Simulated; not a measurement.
# CsHf: candidate structures, part 2 of 4

Which of 2 starting structures gives the lowest energy for CsHf? Each is relaxed alike.

DFT PBE, scalar-relativistic, plane waves, PAW.

### Step 4. Full relaxation (candidate A)


File input.yaml:

```yaml
crystal:
  lattice:
    - [0.0, 3.5047380779, 3.5047380779]
    - [3.5047380779, 0.0, 3.5047380779]
    - [3.5047380779, 3.5047380779, 0.0]
  atoms:
    - { symbol: Cs, position: [0.0, 0.0, 0.0] }
    - { symbol: Hf, position: [0.5, 0.5, 0.5] }
basis:
  ecutwfc: 420
kpoints:
  mp_grid: { grid: [14, 14, 14] }
hamiltonian:
  xc: pbe
scf:
  occupations: { method: gaussian, width: 0.1 }
output:
  forces: true
  stress: true
  eigenvalues: true
relax:
  adjacent_minimum: "off"
  f_tol: 0.01
  max_steps: 80
  cell: { stress_tol: 0.05 }
```

Started as:

```bash
$ dft run input.yaml --threads 1 --pin off --max-ram 2560MiB --backend cpu --events-out ev --progress --plain --runs-dir out
```

Output (excerpt; [...] marks lines left out):

```text
Warning: RAYON_NUM_THREADS=1 ignored (pool sized by the plan → 1); use --threads N
[...]
Pseudopotentials: kind: paw
Pseudopotential: Cs, paw, valence charge 9, recommended cutoff 420 eV (normal), Cs.paw
Pseudopotential: Hf, paw, valence charge 26, recommended cutoff 420 eV (normal), Hf.paw
Functional definition: PBE
[...]
Crystal: 2 atoms, lattice volume = 86.099 Å³
[...]
  F+E_penalty+E_count = -21387.11982997 eV   max|allowed force component| = 4.431e-29 eV/Å   (the final SCF, on the basis selected at the relaxed cell)
  cell:  # Å, volume = 88.0954 Å³
    - [-7.33733572736965e-33, 3.531624139703846, 3.531624139703846]
    - [3.531624139703846, -8.853208907156088e-33, 3.531624139703846]
    - [3.531624139703846, 3.531624139703846, -3.146392230313027e-33]
  atoms:
    - { symbol: Cs, position: [-1.5025986463557092e-36, 3.219854242057528e-36, 3.362958876243275e-36] }
    - { symbol: Hf, position: [0.5, 0.5, 0.5] }
```

Wall time 48 s (1 thread of Arm Neoverse V1, shared host); peak memory 0.48 GiB.

Relaxation path:

```csv
step,E - E(step 1) (eV/cell),largest force component (eV/Å),pressure (GPa),volume (Å³)
1,0.0000,0.0000,0.23,86.10
2,-0.0008,0.0000,0.16,86.75
3,-0.0014,0.0000,0.01,88.10
4,-0.0015,0.0000,0.01,88.10
```

Step 1 is the start. Step 4 repeats the geometry before it on a plane-wave basis chosen anew for that cell, so its energy need not be comparable with the rows above.

Lengths and angles in the start's conventional setting:

|  | before | after | change |
| --- | --- | --- | --- |
| a (Å) | 7.009 | 7.063 | +0.8 % |
| b (Å) | 7.009 | 7.063 | +0.8 % |
| c (Å) | 7.009 | 7.063 | +0.8 % |
| volume (Å³/atom) | 43.05 | 44.05 | +2.3 % |
| shortest distance (Å) | 3.505 | 3.532 | +0.8 % |
| space group (0.01 Å) | Fm-3m | Fm-3m | same |

Forces and stress were held to the start's 48 operations: a distortion of lower symmetry was not tested.

### Step 5. Changing settings: occupations.width 0.025, eigensolver.kind davidson

File input.yaml:

```yaml
crystal:
  lattice:
    - [0.0, 3.5316241397, 3.5316241397]
    - [3.5316241397, 0.0, 3.5316241397]
    - [3.5316241397, 3.5316241397, 0.0]
  atoms:
    - { symbol: Cs, position: [0.0, 0.0, 0.0] }
    - { symbol: Hf, position: [0.5, 0.5, 0.5] }
basis:
  ecutwfc: 420
kpoints:
  mp_grid: { grid: [14, 14, 14] }
hamiltonian:
  xc: pbe
scf:
  occupations: { method: gaussian, width: 0.025 }
  eigensolver: { kind: davidson }
output:
  forces: true
  eigenvalues: true
  stress: true
```

Started as:

```bash
$ dft run input.yaml --threads 1 --pin off --max-ram 2560MiB --backend cpu --events-out ev --progress --plain --runs-dir out
```

Output (excerpt; [...] marks lines left out):

```text
Warning: RAYON_NUM_THREADS=1 ignored (pool sized by the plan → 1); use --threads N
[...]
[... 4 set-up lines as earlier in the session ...]
[...]
Crystal: 2 atoms, lattice volume = 88.095 Å³
[...]
Entropy (-TS):   -0.001718 eV (-0.859 meV/atom)
Fermi energy:    8.365638 eV
[...]
--- Forces (eV/Å), atoms counted from 1 ---
  atom   1  Cs    -0.00000000     0.00000000     0.00000000
  atom   2  Hf     0.00000000    -0.00000000     0.00000000
[...]
--- Stress (GPa, compression-positive) ---
       -0.047243      -0.000000      -0.000000
        0.000000      -0.047243       0.000000
       -0.000000       0.000000      -0.047243
  P = ⅓ Tr σ = -0.0472 GPa (-0.472 kbar)
--- Band table (eV; the first three rows and the last of 104) ---
[... band rows left out ...]
[...]
```

Run time: 17 s. Hardware: 1 thread of Arm Neoverse V1, shared host; peak memory 0.42 GiB.

```tsv
run	ending	energy change	pressure (GPa)	gap (eV)	force (eV/Å)	cycles	time
step 4	converged	0	0.0	0.00	0.00	-	48 s
variant	converged	+0.2 meV/atom (σ→0)	0.0	0.00	0.00	8	17 s
```

Changing the smearing and solver leaves the energy as it was (+0.2 meV/atom).

### Step 6. Candidate B: tungsten carbide type (P-6m2, No. 187)

It takes space group P-6m2 (No. 187, hexagonal). Conventional cell: a = 4.112 Å, b = 4.112 Å, c = 4.011 Å, α = 90.00°, β = 90.00°, γ = 120.00°. Cs (site symmetry -6m2) has 6 Hf at 3.11 Å as nearest neighbours. Hf (site symmetry -6m2) is surrounded by 6 Cs at 3.11 Å.

```cif
data_structure
_symmetry_space_group_name_H-M 'P-6m2'
_symmetry_Int_Tables_number 187
_cell_length_a 4.1120
_cell_length_b 4.1120
_cell_length_c 4.0107
_cell_angle_alpha 90.000
_cell_angle_beta 90.000
_cell_angle_gamma 120.000
_cell_volume 58.73
loop_
_atom_site_label
_atom_site_type_symbol
_atom_site_symmetry_multiplicity
_atom_site_Wyckoff_symbol
_atom_site_fract_x
_atom_site_fract_y
_atom_site_fract_z
_atom_site_occupancy
Cs1 Cs 1 a 0.00000 0.00000 0.00000 1
Hf1 Hf 1 f 0.66667 0.33333 0.50000 1
```

### Step 7. A first look at the start (candidate B)

File input.yaml:

```yaml
crystal:
  lattice:
    - [4.1120344949, 0.0, 0.0]
    - [-2.0560172475, 3.5611263338, 0.0]
    - [0.0, 0.0, 4.0106670666]
  atoms:
    - { symbol: Cs, position: [0.0, 0.0, 0.0] }
    - { symbol: Hf, position: [0.6666666667, 0.3333333333, 0.5] }
basis:
  ecutwfc: 420
kpoints:
  mp_grid: { grid: [6, 6, 4] }
hamiltonian:
  xc: pbe
scf:
  occupations: { method: gaussian, width: 0.1 }
  lower_state_search: "off"
output:
  forces: true
  stress: true
  eigenvalues: true
```

Started as:

```bash
$ dft run input.yaml --threads 1 --pin off --max-ram 2560MiB --backend cpu --events-out ev --progress --plain --runs-dir out
```

Output (excerpt; [...] marks lines left out):

```text
Warning: RAYON_NUM_THREADS=1 ignored (pool sized by the plan → 1); use --threads N
[...]
[... 4 set-up lines as earlier in the session ...]
[...]
Crystal: 2 atoms, lattice volume = 58.730 Å³
[...]
Entropy (-TS):   -0.015295 eV (-7.647 meV/atom)
Fermi energy:    13.770430 eV
[...]
--- Forces (eV/Å), atoms counted from 1 ---
  atom   1  Cs     0.00000000    -0.00000000     0.00000000
  atom   2  Hf     0.00000000     0.00000000     0.00000000
[...]
--- Stress (GPa, compression-positive) ---
        4.446446      -0.000000       0.000000
       -0.000000       4.446446       0.000000
        0.000000       0.000000      11.218443
  P = ⅓ Tr σ = 6.7038 GPa (67.038 kbar)
--- Band table (eV; the first three rows and the last of 21) ---
[... band rows left out ...]
[...]
```

It took 3 s on 1 thread of Arm Neoverse V1, shared host; peak memory 0.33 GiB.

Read-out: pressure 6.7 GPa, largest force 0.00 eV/Å, gap on this mesh none (metal). Stress or forces are large, so a loose relaxation on a coarse mesh comes first.

(Continued in part 3 of 4.)
